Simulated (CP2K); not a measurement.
# [BHBrF2]− (SMILES F[BH-](F)Br): GFN1-xTB

Aim: the vertical ionisation energy of [BHBrF2]− at GFN1-xTB, from 2 runs. 

The calculation is run with CP2K 2026.2.

2 further runs of the same task are left out: 1 that didn't finish, 1 set aside as unsound or not needed.

### Step 1. The structure to begin with

[BHBrF2]− has 5 atoms, charge -1, and is taken as a singlet. As SMILES, `F[BH-](F)Br`. Geometry: relaxed at GFN2-xTB.

Bond lengths: F1–B2 1.387 Å, B2–F3 1.387 Å, B2–Br4 2.049 Å, B2–H5 1.210 Å. Angles: F1–B2–F3 109.0°, F1–B2–Br4 108.0°, F3–B2–Br4 108.0°, F1–B2–H5 111.8°, F3–B2–H5 111.8°, Br4–B2–H5 108.3°.

### Step 2. Energy and gradient at GFN1-xTB

File run.inp:

```
&FORCE_EVAL
  METHOD QUICKSTEP
  &DFT
    CHARGE -1
    &QS
      METHOD XTB
      EPS_DEFAULT 1.0E-10
      &XTB
        GFN_TYPE 1
        CHECK_ATOMIC_CHARGES F
      &END XTB
    &END QS
    &POISSON
      PERIODIC NONE
      POISSON_SOLVER ANALYTIC
    &END POISSON
    &SCF
      SCF_GUESS ATOMIC
      EPS_SCF 1.0E-07
      MAX_SCF 40
      &OT
        MINIMIZER DIIS
        PRECONDITIONER FULL_SINGLE_INVERSE
      &END OT
      &OUTER_SCF
        EPS_SCF 1.0E-07
        MAX_SCF 5
      &END OUTER_SCF
    &END SCF
    &PRINT
      &MOMENTS
        PERIODIC F
        REFERENCE COM
        MAX_MOMENT 1
      &END MOMENTS
      &MO_CUBES
        NLUMO 1
        NHOMO -1
        WRITE_CUBE F
      &END MO_CUBES
      &HIRSHFELD OFF
      &END HIRSHFELD
    &END PRINT
  &END DFT
  &SUBSYS
    &CELL
      ABC 10.8 10 10.3
      PERIODIC NONE
    &END CELL
    &COORD
      F      0.042020    -0.365570     1.377610
      B      0.114430     0.099850     0.072660
      F      1.268250    -0.393830    -0.518720
      Br    -1.491760    -0.648290    -0.955420
      H      0.067050     1.307850     0.023870
    &END COORD
    &TOPOLOGY
      &CENTER_COORDINATES
      &END CENTER_COORDINATES
    &END TOPOLOGY
  &END SUBSYS
  &PRINT
    &FORCES ON
    &END FORCES
  &END PRINT
&END FORCE_EVAL
&GLOBAL
  PROJECT_NAME run
  RUN_TYPE ENERGY_FORCE
  PRINT_LEVEL MEDIUM
&END GLOBAL
```

On the command line:

```
$ OMP_NUM_THREADS=1 cp2k.psmp run.inp > run.out
```

The log of the run:

```text
CP2K| version string:                                       CP2K version 2026.2
 CP2K| Input file name                                                   run.inp

 GLOBAL| Basis set file name                                           BASIS_SET
 GLOBAL| Potential file name                                           POTENTIAL
 GLOBAL| Coordinate file name                                      __STD_INPUT__
 GLOBAL| Method name                                                        CP2K
 GLOBAL| Project name                                                        run
 GLOBAL| Run type                                                   ENERGY_FORCE
 GLOBAL| FFT library                                                       FFTW3
 GLOBAL| Diagonalization library                                       ScaLAPACK
 GLOBAL| Global print level                                               MEDIUM
 GLOBAL| Total number of message passing processes                             1
 GLOBAL| Number of threads for this process                                    1
 GLOBAL| CPU model name                          AMD EPYC 7R43 64-Core Processor

 CELL| Volume [angstrom^3]:                                          1112.400000
 CELL| Vector a [angstrom]:      10.800     0.000     0.000   |a| =    10.800000
 CELL| Vector b [angstrom]:       0.000    10.000     0.000   |b| =    10.000000
 CELL| Vector c [angstrom]:       0.000     0.000    10.300   |c| =    10.300000
 CELL| Angle (b,c), alpha [degree]:                                    90.000000
 CELL| Angle (a,c), beta  [degree]:                                    90.000000
 CELL| Angle (a,b), gamma [degree]:                                    90.000000
 CELL| Numerically orthorhombic:                                             YES
 CELL| Periodicity                                                          NONE

 GENERATE|  Preliminary Number of Bonds generated:                             0
 GENERATE|  Achieved consistency in connectivity generation.

 xTB| Parameter file                                             xTB1_parameters
 xTB| Basis expansion STO-NG                                                   6
 xTB| Basis expansion STO-NG for Hydrogen                                      4
 xTB| Repulsive pair potential accuracy                               0.1000E-09
 xTB| Repulsive enhancement factor                                      0.000000
 xTB| Halogen interaction potential                                            T
 xTB| Halogen interaction potential cutoff radius                         20.000
 xTB| Nonbonded interactions                                                   F
 xTB| vdW potential type:                                              DFTD3(BJ)
 xTB| D3 Dispersion: Parameter                                         dftd3.dat
 xTB| Huckel constants ks kp kd                        1.850     2.250     2.000
 xTB| Huckel constants ksp k2sh                                  2.080     2.850
 xTB| Mataga-Nishimoto exponent                                            2.000
 xTB| Repulsion potential exponent                                         1.500
 xTB| Coordination number scaling kcn(s) kcn(p) kc     0.006    -0.003    -0.005
 xTB| Electronegativity scaling                                           -0.007
 xTB| Halogen potential scaling kxr kx2                          1.300     0.440
 xTB| SCC mixer:                                                       AUTO
 xTB| tblite accuracy:                                                 1.000E+00
 xTB| tblite SCC mixer damping:                                            0.400
 xTB| tblite SCC mixer iterations:                                           250
 xTB| tblite SCC mixer memory:                                               250
 xTB| tblite SCC mixer solver:                                         GVD
 xTB| tblite SCC mixer omega0:                                         1.000E-02
 xTB| tblite SCC mixer min weight:                                     1.000E+00
 xTB| tblite SCC mixer max weight:                                     1.000E+05
 xTB| tblite SCC mixer weight factor:                                  1.000E-02

 vdW POTENTIAL|                                                   Pair Potential
 vdW POTENTIAL|          DFT-D3 (Version 3.1)
 vdW POTENTIAL|          Potential Form: S. Grimme et al, JCP 132: 154104 (2010)
 vdW POTENTIAL|          BJ Damping: S. Grimme et al, JCC 32: 1456 (2011)
 vdW POTENTIAL|          Cutoff Radius [Bohr]:                             15.00
 vdW POTENTIAL|          s6 Scaling Factor:                               1.0000
 vdW POTENTIAL|          a1 Damping Factor:                               0.6300
 vdW POTENTIAL|          s8 Scaling Factor:                               2.4000
 vdW POTENTIAL|          a2 Damping Factor:                               5.0000
 vdW POTENTIAL|          Cutoff for CN calculation:                   0.1000E-05

 ATOMIC KIND INFORMATION

  1. Atomic kind: F                                     Number of atoms:       2

     Orbital Basis Set                                           Fluorine_STO-6G

       Number of orbital shell sets:                                           2
       Number of orbital shells:                                               2
       Number of primitive Cartesian functions:                               12
       Number of Cartesian basis functions:                                    4
       Number of spherical basis functions:                                    4
       Norm type:                                                              2

     AE Potential information for                                       Fluorine
       Gaussian exponent of the core charge distribution:               3.858025
       Electronic configuration (s p d ...):                       2   5   0   0

  2. Atomic kind: B                                     Number of atoms:       1

     Orbital Basis Set                                              Boron_STO-6G

       Number of orbital shell sets:                                           2
       Number of orbital shells:                                               2
       Number of primitive Cartesian functions:                               12
       Number of Cartesian basis functions:                                    4
       Number of spherical basis functions:                                    4
       Norm type:                                                              2

     AE Potential information for                                          Boron
       Gaussian exponent of the core charge distribution:               2.974420
       Electronic configuration (s p d ...):                       2   1   0   0

  3. Atomic kind: Br                                    Number of atoms:       1

     Orbital Basis Set                                            Bromine_STO-6G

       Number of orbital shell sets:                                           3
       Number of orbital shells:                                               3
       Number of primitive Cartesian functions:                               18
       Number of Cartesian basis functions:                                   10
       Number of spherical basis functions:                                    9
       Norm type:                                                              2

     AE Potential information for                                        Bromine
       Gaussian exponent of the core charge distribution:               1.538935
       Electronic configuration (s p d ...):                       2   5   0   0

  4. Atomic kind: H                                     Number of atoms:       1

     Orbital Basis Set                                           Hydrogen_STO-4G

       Number of orbital shell sets:                                           2
       Number of orbital shells:                                               2
       Number of primitive Cartesian functions:                               16
       Number of Cartesian basis functions:                                    2
       Number of spherical basis functions:                                    2
       Norm type:                                                              2

     AE Potential information for                                       Hydrogen
       Gaussian exponent of the core charge distribution:              12.500000
       Electronic configuration (s p d ...):                       1   0   0   0

 MOLECULE KIND INFORMATION

 All atoms are their own molecule, skipping detailed information

 TOTAL NUMBERS AND MAXIMUM NUMBERS

  Total number of            - Atomic kinds:                                   4
                             - Atoms:                                          5
                             - Shell sets:                                    11
                             - Shells:                                        11
                             - Primitive Cartesian functions:                 70
                             - Cartesian basis functions:                     24
                             - Spherical basis functions:                     23

  Maximum angular momentum of the orbital basis functions:                     2

 MODULE QUICKSTEP: ATOMIC COORDINATES IN ANGSTROM

   Atom Kind Element         X             Y             Z       Z(eff)     Mass
      1    1 F     9      5.553775      4.304650      6.316515   7.0000  18.9984
      2    2 B     5      5.626185      4.770070      5.011565   3.0000  10.8110
      3    1 F     9      6.780005      4.276390      4.420185   7.0000  18.9984
      4    3 Br   35      4.019995      4.021930      3.983485   7.0000  79.9040
      5    4 H     1      5.578805      5.978070      4.962775   1.0000   1.0079

 SCF PARAMETERS         Density guess:                                    ATOMIC
                        --------------------------------------------------------
                        max_scf:                                              40
                        max_scf_history:                                       0
                        max_diis:                                              4
                        --------------------------------------------------------
                        eps_scf:                                        1.00E-07
                        eps_scf_history:                                0.00E+00
                        eps_diis:                                       0.00E+00
                        eps_eigval:                                     1.00E-05
                        --------------------------------------------------------
                        level_shift [a.u.]:                             0.000000
                        --------------------------------------------------------
                        Outer loop SCF in use
                        No variables optimised in outer loop
                        eps_scf                                         1.00E-07
                        max_scf                                                5
                        No outer loop optimization
                        step_size                                       5.00E-01

 PW_GRID| Information for grid number                                          1
 PW_GRID| Cutoff [a.u.]                                                      1.0
 PW_GRID| spherical cutoff:                                                   NO
 PW_GRID|   Bounds   1             -4       4                Points:           9
 PW_GRID|   Bounds   2             -4       4                Points:           9
 PW_GRID|   Bounds   3             -4       4                Points:           9
 PW_GRID| Volume element (a.u.^3)   10.30         Volume (a.u.^3)      7506.8474
 PW_GRID| Grid span                                                    FULLSPACE

 POISSON| Solver                                                        ANALYTIC
 POISSON| Periodicity                                                       NONE

 Extrapolation method: initial_guess

 Number of electrons:                                                         26
 Number of occupied orbitals:                                                 13
 Number of molecular orbitals:                                                13

 Number of orbital functions:                                                 23
 Number of independent orbital functions:                                     23

 SCF WAVEFUNCTION OPTIMIZATION

  ----------------------------------- OT ---------------------------------------
  Minimizer      : DIIS                : direct inversion
                                         in the iterative subspace
                                         using   7 DIIS vectors
                                         safer DIIS on
  Preconditioner : FULL_SINGLE_INVERSE : inversion of
                                         H + eS - 2*(Sc)(c^T*H*c+const)(Sc)^T
  Precond_solver : DEFAULT
  stepsize       :    0.08000000                  energy_gap     :    0.08000000
  eps_taylor     :   0.10000E-15                  max_taylor     :             4
  ----------------------------------- OT ---------------------------------------

  Step     Update method      Time    Convergence         Total energy    Change
  ------------------------------------------------------------------------------
     1 OT DIIS     0.80E-01    0.0     0.12348538       -16.3547758981 -1.64E+01
     2 OT DIIS     0.80E-01    0.0     0.09710584       -16.3711372112 -1.64E-02
     3 OT DIIS     0.80E-01    0.0     0.01844792       -16.4451236973 -7.40E-02
     4 OT DIIS     0.80E-01    0.0     0.00706879       -16.4479496973 -2.83E-03
     5 OT DIIS     0.80E-01    0.0     0.00381227       -16.4483609735 -4.11E-04
     6 OT DIIS     0.80E-01    0.0     0.00049174       -16.4484665966 -1.06E-04
     7 OT DIIS     0.80E-01    0.0     0.00017701       -16.4484725721 -5.98E-06
     8 OT DIIS     0.80E-01    0.0     0.00005413       -16.4484734639 -8.92E-07
     9 OT DIIS     0.80E-01    0.0     0.00002207       -16.4484735490 -8.51E-08
    10 OT DIIS     0.80E-01    0.0     0.00000958       -16.4484735638 -1.47E-08
    11 OT DIIS     0.80E-01    0.0     0.00000318       -16.4484735668 -3.00E-09
    12 OT DIIS     0.80E-01    0.0     0.00000137       -16.4484735671 -3.03E-10
    13 OT DIIS     0.80E-01    0.0     0.00000045       -16.4484735671 -5.98E-11
    14 OT DIIS     0.80E-01    0.0     0.00000020       -16.4484735672 -5.94E-12
    15 OT DIIS     0.80E-01    0.0     0.00000010       -16.4484735672 -8.56E-13

  *** SCF run converged in    15 steps ***

  Core Hamiltonian energy:                                    -16.67610326095367
  Repulsive potential energy:                                   0.03874049814575
  Electronic energy:                                            0.19526537937619
  DFTB3 3rd order energy:                                      -0.00533129750141
  Dispersion energy:                                           -0.00104488621797
  Correction for halogen bonding:                               0.00000000000000

  Total energy:                                               -16.44847356715111

  outer SCF iter =    1 RMS gradient =   0.98E-07 energy =        -16.4484735672
  outer SCF loop converged in   1 iterations or   15 steps

 MULLIKEN POPULATION ANALYSIS

  # Atom   Element   Kind        Atomic population                    Net charge
       1     F          1                 7.443030                     -0.443030
       3     F          1                 7.443043                     -0.443043
       2     B          2                 2.571004                      0.428996
       4     Br         3                 7.332083                     -0.332083
       5     H          4                 1.210840                     -0.210840
 # Total charge                          26.000000                     -1.000000

 TB_DIPOLE| Dipole type                                             non-periodic
 TB_DIPOLE| Ref. Point [Bohr]       9.06090770       7.89556735       8.47055152
 TB_DIPOLE| Moment [a.u.]          -1.44959716      -0.32739518      -0.93271611
 TB_DIPOLE| Moment [Debye]         -3.68450811      -0.83215547      -2.37072765
 TB_DIPOLE| Derivative [a.u.]       0.00000000       0.00000000       0.00000000

 -------------------------------------------------------------------------------
 ----                             MULTIGRID INFO                            ----
 -------------------------------------------------------------------------------
 total grid count     :          3422              cutoff [a.u.]            1.00

 PW_GRID| Information for grid number                                          2
 PW_GRID| Cutoff [a.u.]                                                      1.0
 PW_GRID| spherical cutoff:                                                   NO
 PW_GRID|   Bounds   1             -4       4                Points:           9
 PW_GRID|   Bounds   2             -4       4                Points:           9
 PW_GRID|   Bounds   3             -4       4                Points:           9
 PW_GRID| Volume element (a.u.^3)   10.30         Volume (a.u.^3)      7506.8474
 PW_GRID| Grid span                                                    FULLSPACE

 POISSON| Solver                                                        ANALYTIC
 POISSON| Periodicity                                                       NONE

  Eigenvalues of the occupied subspace spin            1
 ---------------------------------------------
      -0.56819570     -0.56447984     -0.41136259     -0.33974208
      -0.30145631     -0.29307288     -0.29149414     -0.26618974
      -0.25486930     -0.22784757     -0.17526904     -0.15353579
      -0.14958749
 Fermi Energy [eV] :   -4.070483

 ENERGY| Total FORCE_EVAL ( QS ) energy [hartree]            -16.448473567151314

 FORCES| Atomic forces [hartree/bohr]
 FORCES|   Atom     x               y               z               |f|
 FORCES|      1  5.46797635E-04 -5.56105016E-03  2.27614650E-02   2.34373325E-02
 FORCES|      2 -1.90270904E-02  1.01034927E-02 -1.24791778E-02   2.48965984E-02
 FORCES|      3  2.09368814E-02 -6.03615461E-03 -8.70619631E-03   2.34645694E-02
 FORCES|      4 -7.08852711E-03 -4.45258039E-03 -4.49851936E-03   9.50312397E-03
 FORCES|      5  4.63193852E-03  5.94629247E-03  2.92242852E-03   8.08417201E-03
 FORCES| Sum     5.11743425E-17 -2.34187669E-17  1.33573708E-16
 FORCES| Total atomic force                                       1.44945463E-16

 MEMORY| Estimated peak process memory [MiB]                                 202

 -------------------------------------------------------------------------------
 ----                             MULTIGRID INFO                            ----
 -------------------------------------------------------------------------------
 total grid count     :          5803              cutoff [a.u.]            1.00

 -------------------------------------------------------------------------------
 -                                                                             -
 -                                T I M I N G                                  -
 -                                                                             -
 -------------------------------------------------------------------------------
 SUBROUTINE                       CALLS  ASD         SELF TIME        TOTAL TIME
                                MAXIMUM       AVERAGE  MAXIMUM  AVERAGE  MAXIMUM
 CP2K                                 1  1.0    0.007    0.007    0.293    0.293
 qs_forces                            1  2.0    0.000    0.000    0.205    0.205
 qs_energies                          1  3.0    0.000    0.000    0.203    0.203
 scf_env_do_scf                       1  4.0    0.000    0.000    0.194    0.194
 scf_env_do_scf_inner_loop           15  5.0    0.001    0.001    0.185    0.185
 qs_scf_new_mos                      15  6.0    0.000    0.000    0.175    0.175
 qs_scf_loop_do_ot                   15  7.0    0.000    0.000    0.175    0.175
 ot_scf_mini                         15  8.0    0.000    0.000    0.169    0.169
 dbcsr_multiply_generic             413 11.2    0.009    0.009    0.153    0.153
 ot_mini                             15  9.0    0.000    0.000    0.119    0.119
 qs_ot_get_derivative                15 10.0    0.000    0.000    0.105    0.105
 qs_init_subsys                       1  2.0    0.002    0.002    0.079    0.079
 qs_ot_get_derivative_taylor         12 11.0    0.000    0.000    0.074    0.074
 make_m2s                           826 12.2    0.005    0.005    0.071    0.071
 qs_dispersion_pairpot_init           1  3.0    0.069    0.069    0.069    0.069
 -------------------------------------------------------------------------------

 -------------------------------------------------------------------------------
```

It took 1.4 s on 1 thread of AMD EPYC 7R43 (Zen 3), shared host; peak memory 0.19 GiB.

(Continued in part 2 of 2.)
